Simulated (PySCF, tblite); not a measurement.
**C4H12B3ClO: geometry, infrared bands and NMR shifts**

Aim: predict the infrared bands and NMR shifts of C4H12B3ClO (`CB(C)OB(Cl)B(C)C`).

Programs: tblite 0.8.0 and PySCF 2.14.0, with density-fitted response routines of our own. Each step states its level of theory. These are calculated values for one molecule in the gas phase, unless marked as measured. Atoms count from 0, in the outputs and in this text.

## 1. The starting structure

21 atoms, charge 0, multiplicity 1; geometry from: force field or distance geometry start.

Bonds of the start (Å): C0–B1 1.57, B1–C2 1.58, B1–O3 1.47, O3–B4 1.48, B4–Cl5 1.85, B4–B6 1.67, B6–C7 1.61, B6–C8 1.59, C0–H9 1.13, C0–H10 1.11, C0–H11 1.10, C2–H12 1.13, C2–H13 1.11, C2–H14 1.11, C7–H15 1.08, C7–H16 1.11, C7–H17 1.10, C8–H18 1.12, C8–H19 1.11, C8–H20 1.10.

## 2. Optimising the geometry with GFN2-xTB

Job settings and geometry (Å):

```
{"job": {"kind": "relax", "xc": "GFN2-xTB", "basis": "xTB"}, "charge": 0, "multiplicity": 1}
C     -3.013400    -1.037100     0.127300
B     -2.012100    -0.073500    -0.611200
C     -2.203500     1.481200    -0.375600
O     -0.668000    -0.487100    -1.042500
B      0.262200    -0.397900     0.108500
Cl    -0.294600    -1.241800     1.662400
B      1.904100    -0.229800    -0.145000
C      2.832700    -1.222700     0.720300
C      2.556200     1.184400    -0.448100
H     -4.073900    -0.638400     0.115800
H     -2.801500    -1.156600     1.212500
H     -3.074000    -2.047100    -0.298800
H     -2.314200     1.670500     0.730000
H     -3.105400     1.797600    -0.937700
H     -1.348400     2.037600    -0.815400
H      3.426100    -1.850400     0.073200
H      2.186300    -1.784500     1.429900
H      3.508800    -0.586700     1.310400
H      3.606500     1.200700    -0.068900
H      2.002700     1.987400     0.083900
H      2.614400     1.411100    -1.522100
```

Started as:

```console
> OMP_NUM_THREADS=1 python probes_run.py task.json out
```

This one command runs all jobs of the session in turn.

Log:

```text
step      E/eV     max force
  0    -735.29758    3.978
  1    -735.92185    2.697
  2    -736.25000    4.323
  3    -736.42697    1.370
  4    -736.50068    0.543
  5    -736.54662    0.451
  6    -736.57446    0.443
  7    -736.62023    0.487
  8    -736.65016    0.405
  9    -736.67794    0.435
 10    -736.70273    0.356
 11    -736.72882    0.438
 12    -736.75256    0.421
 13    -736.77364    0.366
 14    -736.79390    0.312
 15    -736.81574    0.318
 16    -736.83923    0.422
 17    -736.86482    0.464
 18    -736.89346    0.441
 19    -736.92563    0.353
 20    -736.96136    0.577
 21    -736.99849    0.604
 22    -737.02969    0.396
 23    -737.05367    0.341
 24    -737.07527    0.362
 25    -737.09679    0.463
 26    -737.11518    0.369
 27    -737.12836    0.285
 28    -737.13934    0.270
 29    -737.15180    0.399
 30    -737.16485    0.345
 31    -737.17543    0.324
 32    -737.18263    0.264
 33    -737.18970    0.282
 34    -737.20169    0.276
 35    -737.21002    0.201
 36    -737.21724    0.180
 37    -737.22227    0.180
 38    -737.22839    0.207
 39    -737.23491    0.247
 40    -737.24087    0.218
 41    -737.24557    0.213
 42    -737.25059    0.298
 43    -737.25793    0.374
 44    -737.26679    0.232
 45    -737.27306    0.220
 46    -737.27697    0.152
 47    -737.28081    0.195
 48    -737.28721    0.240
 49    -737.29291    0.205
 50    -737.29678    0.124
 51    -737.29935    0.153
 52    -737.30221    0.174
 53    -737.30514    0.110
 54    -737.30725    0.093
 55    -737.30833    0.083
 56    -737.30916    0.071
 57    -737.31038    0.086
 58    -737.31207    0.100
 59    -737.31367    0.086
 60    -737.31477    0.069
 61    -737.31565    0.066
 62    -737.31682    0.092
 63    -737.31865    0.115
 64    -737.32102    0.137
 65    -737.32337    0.117
 66    -737.32545    0.085
 67    -737.32742    0.116
 68    -737.32937    0.121
 69    -737.33086    0.098
 70    -737.33178    0.055
 71    -737.33226    0.053
 72    -737.33264    0.047
 73    -737.33303    0.047
 74    -737.33348    0.053
 75    -737.33390    0.051
 76    -737.33430    0.039
 77    -737.33470    0.047
 78    -737.33512    0.053
 79    -737.33559    0.052
 80    -737.33609    0.053
 81    -737.33657    0.047
 82    -737.33702    0.043
 83    -737.33742    0.047
 84    -737.33783    0.061
 85    -737.33824    0.055
 86    -737.33865    0.047
 87    -737.33905    0.050
 88    -737.33942    0.057
 89    -737.33976    0.047
 90    -737.34014    0.041
 91    -737.34060    0.050
 92    -737.34117    0.053
 93    -737.34181    0.069
 94    -737.34246    0.062
 95    -737.34308    0.051
 96    -737.34372    0.062
 97    -737.34434    0.060
 98    -737.34493    0.060
 99    -737.34535    0.045
100    -737.34581    0.050
101    -737.34630    0.056
102    -737.34687    0.061
103    -737.34744    0.056
104    -737.34816    0.058
105    -737.34908    0.069
106    -737.35040    0.080
107    -737.35178    0.080
108    -737.35291    0.072
109    -737.35347    0.063
110    -737.35402    0.046
111    -737.35450    0.047
112    -737.35514    0.045
113    -737.35568    0.053
114    -737.35620    0.058
115    -737.35664    0.042
116    -737.35704    0.054
117    -737.35738    0.044
118    -737.35771    0.033
119    -737.35804    0.031
120    -737.35824    0.040
121    -737.35853    0.044
122    -737.35890    0.046
123    -737.35943    0.050
124    -737.36008    0.090
125    -737.36080    0.092
126    -737.36121    0.133
127    -737.36192    0.045
128    -737.36230    0.029
129    -737.36258    0.029
130    -737.36274    0.027
131    -737.36290    0.030
132    -737.36307    0.028
133    -737.36328    0.032
134    -737.36350    0.036
135    -737.36375    0.039
136    -737.36399    0.037
137    -737.36423    0.033
138    -737.36451    0.030
139    -737.36483    0.033
140    -737.36519    0.048
141    -737.36570    0.059
142    -737.36644    0.068
143    -737.36751    0.068
144    -737.36837    0.061
145    -737.36935    0.093
146    -737.37011    0.068
147    -737.37106    0.052
148    -737.37152    0.052
149    -737.37197    0.050
150    -737.37221    0.041
151    -737.37235    0.023
152    -737.37246    0.020
153    -737.37254    0.017
154    -737.37261    0.021
155    -737.37268    0.021
156    -737.37274    0.015
157    -737.37279    0.014
158    -737.37284    0.014
159    -737.37289    0.016
160    -737.37294    0.014
161    -737.37298    0.013
162    -737.37303    0.016
163    -737.37309    0.021
164    -737.37320    0.030
165    -737.37338    0.038
166    -737.37364    0.044
167    -737.37402    0.047
168    -737.37454    0.055
169    -737.37514    0.056
170    -737.37573    0.055
171    -737.36658    0.448
172    -737.37630    0.047
173    -737.37655    0.037
174    -737.37710    0.041
175    -737.37723    0.033
176    -737.37742    0.026
177    -737.37763    0.020
178    -737.37771    0.018
179    -737.37777    0.018
180    -737.37782    0.016
181    -737.37785    0.015
182    -737.37790    0.016
183    -737.37795    0.021
184    -737.37800    0.023
185    -737.37805    0.023
186    -737.37813    0.026
187    -737.37823    0.025
188    -737.37833    0.028
189    -737.37840    0.037
190    -737.37848    0.023
191    -737.37856    0.018
192    -737.37864    0.015
193    -737.37873    0.016
194    -737.37879    0.016
195    -737.37882    0.014
196    -737.37885    0.015
197    -737.37888    0.018
198    -737.37891    0.017
199    -737.37894    0.013
200    -737.37897    0.011
201    -737.37901    0.014
202    -737.37905    0.014
203    -737.37910    0.014
204    -737.37916    0.017
205    -737.37923    0.017
206    -737.37930    0.015
207    -737.37935    0.013
208    -737.37937    0.012
209    -737.37940    0.011
210    -737.37942    0.007
```

Along the way: (not every step is listed)

| step | energy from step 0 (eV) | largest force (eV/Å) |
| --- | --- | --- |
| 0 | 0.0000 | 3.9783 |
| 1 | -0.6243 | 2.6967 |
| 2 | -0.9524 | 4.3227 |
| 3 | -1.1294 | 1.3702 |
| 4 | -1.2031 | 0.5430 |
| 5 | -1.2490 | 0.4507 |
| 6 | -1.2769 | 0.4434 |
| 7 | -1.3226 | 0.4867 |
| 8 | -1.3526 | 0.4049 |
| 27 | -1.8308 | 0.2846 |
| 46 | -1.9794 | 0.1524 |
| 65 | -2.0258 | 0.1168 |
| 84 | -2.0403 | 0.0607 |
| 103 | -2.0499 | 0.0564 |
| 122 | -2.0613 | 0.0456 |
| 141 | -2.0681 | 0.0589 |
| 160 | -2.0754 | 0.0140 |
| 179 | -2.0802 | 0.0182 |
| 198 | -2.0813 | 0.0166 |
| 205 | -2.0816 | 0.0175 |
| 206 | -2.0817 | 0.0154 |
| 207 | -2.0818 | 0.0126 |
| 208 | -2.0818 | 0.0124 |
| 209 | -2.0818 | 0.0112 |
| 210 | -2.0818 | 0.0073 |

Close pairs (by a distance rule), those that changed most:

```
  bond  before (Å)  after (Å)  change (Å)
 O3–B4       1.483      1.301      -0.182
 B1–O3       1.471      1.314      -0.157
B4–Cl5       1.854      1.798      -0.056
 C0–H9       1.133      1.086      -0.047
C2–H12       1.127      1.088      -0.039
 B6–C7       1.611      1.578      -0.033
C8–H18       1.117      1.088      -0.029
C0–H10       1.112      1.087      -0.025
```

The final coordinates are the input of the step that follows.

## 3. Infrared spectrum with GFN2-xTB

Job settings and geometry (Å):

```
{"job": {"kind": "ir", "xc": "GFN2-xTB", "basis": "xTB"}, "charge": 0, "multiplicity": 1}
C     -2.782501    -1.215563    -0.049788
B     -1.956124     0.148852     0.032740
C     -2.566240     1.508513    -0.539383
O     -0.743866     0.139637     0.538552
B      0.442745     0.144794     1.070890
Cl     0.472479     0.480611     2.837057
B      1.924096    -0.111800     0.319052
C      2.607520    -1.534229     0.319282
C      2.703604     1.086393    -0.354608
H     -3.856479    -1.054408    -0.036649
H     -2.530332    -1.896575     0.759443
H     -2.549140    -1.730678    -0.980669
H     -3.451949     1.797906     0.022238
H     -2.881762     1.392633    -1.573833
H     -1.861509     2.334836    -0.492614
H      3.352051    -1.667791    -0.462355
H      1.907539    -2.365622     0.274862
H      3.134021    -1.635450     1.269980
H      3.750043     0.876645    -0.564246
H      2.650566     2.003990     0.227924
H      2.226319     1.314247    -1.308942
```

Log:

```text
mode    cm-1     km/mol
  1      25.3      0.11
  2      43.3      0.24
  3      47.9      0.20
  4      49.2      1.59
  5      52.9      0.97
  6      68.5      0.46
  7      70.0      1.02
  8      88.0      4.98
  9      94.9      0.19
 10     134.4      0.38
 11     229.9      0.06
 12     264.8      0.16
 13     331.6      3.13
 14     369.0      1.61
 15     396.7      5.78
 16     406.4      1.43
 17     446.7      7.64
 18     500.6     17.65
 19     666.9     88.53
 20     675.5      4.65
 21     730.6     33.02
 22     767.1      0.47
 23     834.1     65.54
 24     844.7      2.15
 25     846.0     20.14
 26     879.5      2.16
 27     897.5     37.60
 28     913.5    105.87
 29    1097.0     46.16
 30    1102.6      7.07
 31    1110.3    244.63
 32    1207.3     72.28
 33    1371.4     42.58
 34    1379.4      9.17
 35    1379.9     37.03
 36    1385.5     25.20
 37    1471.2      2.37
 38    1476.8      6.24
 39    1489.3      2.35
 40    1489.9     16.28
 41    1491.1     10.52
 42    1492.5     24.62
 43    1495.2      7.10
 44    1496.7      7.04
 45    1554.0    682.62
 46    2989.0      3.17
 47    2991.9     28.17
 48    3012.9     19.09
 49    3024.7     32.01
 50    3025.3      7.04
 51    3028.5     33.33
 52    3031.4     41.55
 53    3032.0     37.68
 54    3035.3     20.29
 55    3039.2     34.11
 56    3042.4     25.66
 57    3052.8     34.83
```

Which atoms move in the most intense modes:

```
cm⁻¹  km/mol                                  atoms
 667    88.5              B4 40 %, C2 19 %, C0 18 %
 834    65.5    B6 21 %, H19 18 %, C8 12 %, C7 11 %
 914   105.9  B1 26 %, H11 16 %, H13 15 %, H12 10 %
1097    46.2                       B6 45 %, C7 10 %
1110   244.6                       B1 50 %, B6 18 %
1207    72.3                       B1 47 %, B4 34 %
1371    42.6  H17 22 %, H16 18 %, H15 17 %, C7 12 %
1554   682.6              O3 53 %, B4 22 %, B1 20 %
```

## 4. Nuclear shieldings: PBE0/pcSseg-1

Same as in step 3 but for these lines:

```diff
@@ -1,2 +1,2 @@
-{"job": {"kind": "ir", "xc": "GFN2-xTB", "basis": "xTB"}, "charge": 0, "multiplicity": 1}
+{"job": {"kind": "nmr", "xc": "PBE0", "basis": "pcSseg-1"}, "charge": 0, "multiplicity": 1}
 C     -2.782501    -1.215563    -0.049788
```

With the program's defaults for keys left out, this is: GIAO PBE0/pcSseg-1 NMR shielding, non-relativistic, gas phase.

Log:

```text
coarse grid: 17752 points
cycle   1  E = -768.9895652372  dE =  8.318e-01  |g| = 7.898e-01  |ddm| = 3.884e+00
cycle   2  E = -768.8984602895  dE =  9.110e-02  |g| = 1.061e+00  |ddm| = 1.212e+00
cycle   3  E = -769.1212848144  dE = -2.228e-01  |g| = 1.680e-01  |ddm| = 7.054e-01
cycle   4  E = -769.1269222157  dE = -5.637e-03  |g| = 2.766e-02  |ddm| = 1.333e-01
cycle   5  E = -769.1270740127  dE = -1.518e-04  |g| = 9.728e-03  |ddm| = 3.019e-02
cycle   6  E = -769.1270995402  dE = -2.553e-05  |g| = 1.972e-03  |ddm| = 1.256e-02
cycle   7  E = -769.1271004107  dE = -8.705e-07  |g| = 6.025e-04  |ddm| = 2.425e-03
final grid: 165880 points
cycle   8  E = -769.1843346587  dE = -5.566e-05  |g| = 1.304e-02  |ddm| = 2.832e-02
cycle   9  E = -769.1843050825  dE =  2.958e-05  |g| = 1.829e-02  |ddm| = 1.853e-02
cycle  10  E = -769.1843698033  dE = -6.472e-05  |g| = 2.115e-03  |ddm| = 1.083e-02
cycle  11  E = -769.1843707357  dE = -9.325e-07  |g| = 2.867e-04  |ddm| = 1.780e-03
cycle  12  E = -769.1843707506  dE = -1.493e-08  |g| = 6.168e-05  |ddm| = 3.054e-04
cycle  13  E = -769.1843707514  dE = -8.049e-10  |g| = 1.793e-05  |ddm| = 9.438e-05
converged SCF energy = -769.1843707514

GIAO shielding tensors (ppm)
atom      isotropic    diamagn.    paramagn.     s11        s22        s33       span
  0 C      179.076     254.079     -75.003    167.994    174.317    194.915     26.921
  1 B       51.714     191.863    -140.149     -8.290     62.093    101.338    109.627
  2 C      177.070     254.414     -77.343    163.040    172.035    196.136     33.096
  3 O       27.529     392.563    -365.034    -66.956     67.284     82.258    149.213
  4 B       59.915     195.565    -135.650      8.850     64.488    106.407     97.557
  5 Cl     749.865    1149.871    -400.005    495.869    840.280    913.446    417.578
  6 B        7.306     192.934    -185.627    -59.332    -48.749    130.000    189.332
  7 C      167.819     252.864     -85.045    144.905    173.472    185.081     40.176
  8 C      168.357     253.464     -85.107    145.225    176.061    183.786     38.561
  9 H       31.070      29.153       1.917     27.076     29.746     36.388      9.313
 10 H       31.336      31.937      -0.601     27.061     30.150     36.798      9.737
 11 H       31.308      31.886      -0.579     28.008     28.997     36.918      8.910
 12 H       30.979      29.139       1.840     27.672     28.823     36.443      8.771
 13 H       31.047      30.917       0.130     27.667     29.218     36.256      8.589
 14 H       31.450      33.239      -1.789     27.048     30.311     36.990      9.942
 15 H       30.406      30.608      -0.203     26.987     29.278     34.952      7.965
 16 H       30.273      32.650      -2.377     26.204     29.882     34.731      8.527
 17 H       30.724      29.000       1.724     27.067     29.306     35.800      8.733
 18 H       30.419      29.910       0.509     27.151     29.220     34.886      7.735
 19 H       30.212      31.121      -0.909     26.506     29.741     34.388      7.882
 20 H       30.932      32.650      -1.718     26.737     29.837     36.221      9.484
```

Run time: 89 s. Hardware: 1 thread of Arm Neoverse N1, shared host; peak memory 0.93 GiB.

The references, computed at this level on geometries of the same kind, shield at (ppm): ¹H TMS 31.72, ¹³C TMS 186.9, ¹⁷O H2O 336.1, ¹¹B BF3·OEt2 100.1, ³⁵Cl HCl 950. Their shielding less the atom's gives the shift. The references are single molecules in the gas phase, so shifts against H2O, NH3, PH3, H3PO4 or CFCl3 are not on the usual liquid scales and can be off by tens of ppm. Atoms listed in one row are averaged.

```csv
atoms,environment,σ (ppm),δ (ppm),δ scaled to CDCl3
"C7, C8",methyl carbon bonded to B,168.1,18.8,16.5
"C0, C2",methyl carbon bonded to B,178.1,8.9,6.7
"H15, H16, H17, H18, H19, H20",hydrogen on a methyl carbon bonded to B,30.49,1.22,1.26
"H9, H10, H11, H12, H13, H14",hydrogen on a methyl carbon bonded to B,31.20,0.52,0.59
B6,"boron bonded to 2 C, B",7.3,92.8,–
B1,"boron bonded to 2 C, O",51.7,48.4,–
B4,"boron bonded to B, Cl, O",59.9,40.2,–
O3,oxygen bonded to 2 B,27.5,308.6,–
Cl5,chlorine bonded to B,750,200,–
```

The scaled column applies a straight-line fit of computed shieldings to shifts measured in CDCl3, with any fitted terms for Cl, Br or S neighbours (root-mean-square error 0.16 ppm for H, 1.9 ppm for C).

The run also stored atomic charges by several schemes (e):

```
 atoms  Mulliken    IAO  Hirshfeld  ESP fit
C0, C2     -0.52  -0.59      -0.20    -0.78
    B1      0.48   0.44       0.26     0.74
    O3     -0.35  -0.31      -0.17    -0.24
    B4      0.42   0.23       0.16     0.09
   Cl5     -0.27  -0.14      -0.13    -0.21
    B6      0.21   0.20       0.15     0.54
C7, C8     -0.51  -0.56      -0.19    -0.64
```

Mayer bond orders: C0–B1 1.02, B1–C2 1.03, B1–O3 1.12, O3–B4 1.18, B4–Cl5 1.04, B4–B6 0.95, B6–C7 1.07, B6–C8 1.05.

Orbitals, density, ELF and potential are computed afterwards from the orbital file.

Frontier orbitals at PBE0/pcSseg-1, with the share of their density that lies nearest to each atom:

```csv
orbital,energy (eV),lies on
HOMO,-7.84,"Cl5 24 %; B4, B6 about 23 % each; O3 7 %"
LUMO,-1.01,"B6 58 %; H17, H20 about 7 % each; B4 6 %"
```

ELF in a plane through or near 9 of the atoms.

Ten even steps from ' ' (0.00) to '@' (1.00):
```
                                                        
                                                        
                                                        
                ....            ..++**::                
            ..==**++..          %%@@@@%%::              
        ..::::++%%##::        ..%%@@@@%%==::::          
      ..%%@@%%**::++--          ::%%@@--==##**--        
      --@@@@@@++**--==..          --++@@..##**--        
        ++%%##**%%@@**==::..==++::==@@%%++==::          
            ..--##::..**++..##%%**..--##==..            
            ..==%%--..##**::##%%##....##==..::          
          ..==++%%@@++==--..++++--==@@@@**##@@@@--      
          ::**::++++--      ..    --++**--@@@@@@%%      
          ::**++++@@##::          --##--++@@@@@@##      
          ..::==%%@@@@%%        ..**@@%%++--**==        
              ::%%@@@@##        ..**@@%%==..            
                ::++==            ..--::..              
                                                        
                                                        
                                                        
```
The map spans 12.7 Å across and 9.6 Å up, centred on the molecule. Atoms in the plane (x, y in Å): C0 (2.7, -1.4), B1 (2.0, 0.0), C2 (2.7, 1.4), B6 (-1.9, 0.0), C7 (-2.7, -1.3), C8 (-2.6, 1.4), H9 (3.8, -1.3), H14 (2.1, 2.2), H16 (-2.1, -2.2).

On the surface of density 0.002 e/bohr³ the electrostatic potential runs from -0.68 V near Cl5 to 1.12 V near B6.

## 5. What came out

| quantity | value |
| --- | --- |
| strongest single infrared mode (GFN2-xTB) | 1554 cm⁻¹, 683 km/mol |
| zero-point energy (GFN2-xTB) | 102.2 kcal/mol |
| ¹³C shifts against TMS (PBE0/pcSseg-1, means over atoms taken as alike) | 18.8, 8.9 ppm |
| ¹H shifts against TMS (PBE0/pcSseg-1, means over atoms taken as alike) | 1.22, 0.52 ppm |
| ¹¹B shifts against BF3·OEt2 (PBE0/pcSseg-1) | 92.8, 48.4, 40.2 ppm |
| ¹⁷O shifts against H2O (PBE0/pcSseg-1) | 308.6 ppm |
| ³⁵Cl shifts against HCl (PBE0/pcSseg-1) | 200 ppm |
| surface potential, least and greatest | -0.68 V and 1.12 V |

What this shows: The optimisation took 210 steps and gained 2.082 eV; among the close pairs (by a distance rule), O3–B4 changed most, from 1.483 to 1.301 Å. No mode is imaginary among the 57: a minimum at this level. The strongest single mode, at 1554 cm⁻¹, moves mainly O3. GFN2-xTB is a fitted tight-binding method: band positions and strengths are rough. Its intensities can rank the bands wrongly. At PBE0/pcSseg-1: The largest span, 418 ppm, is at Cl5, where the paramagnetic term is -400 ppm. By nearest atom (PBE0/pcSseg-1), the HOMO sits on Cl5 24 %; B4, B6 about 23 % each and the LUMO on B6 58 %; H17, H20 about 7 % each.
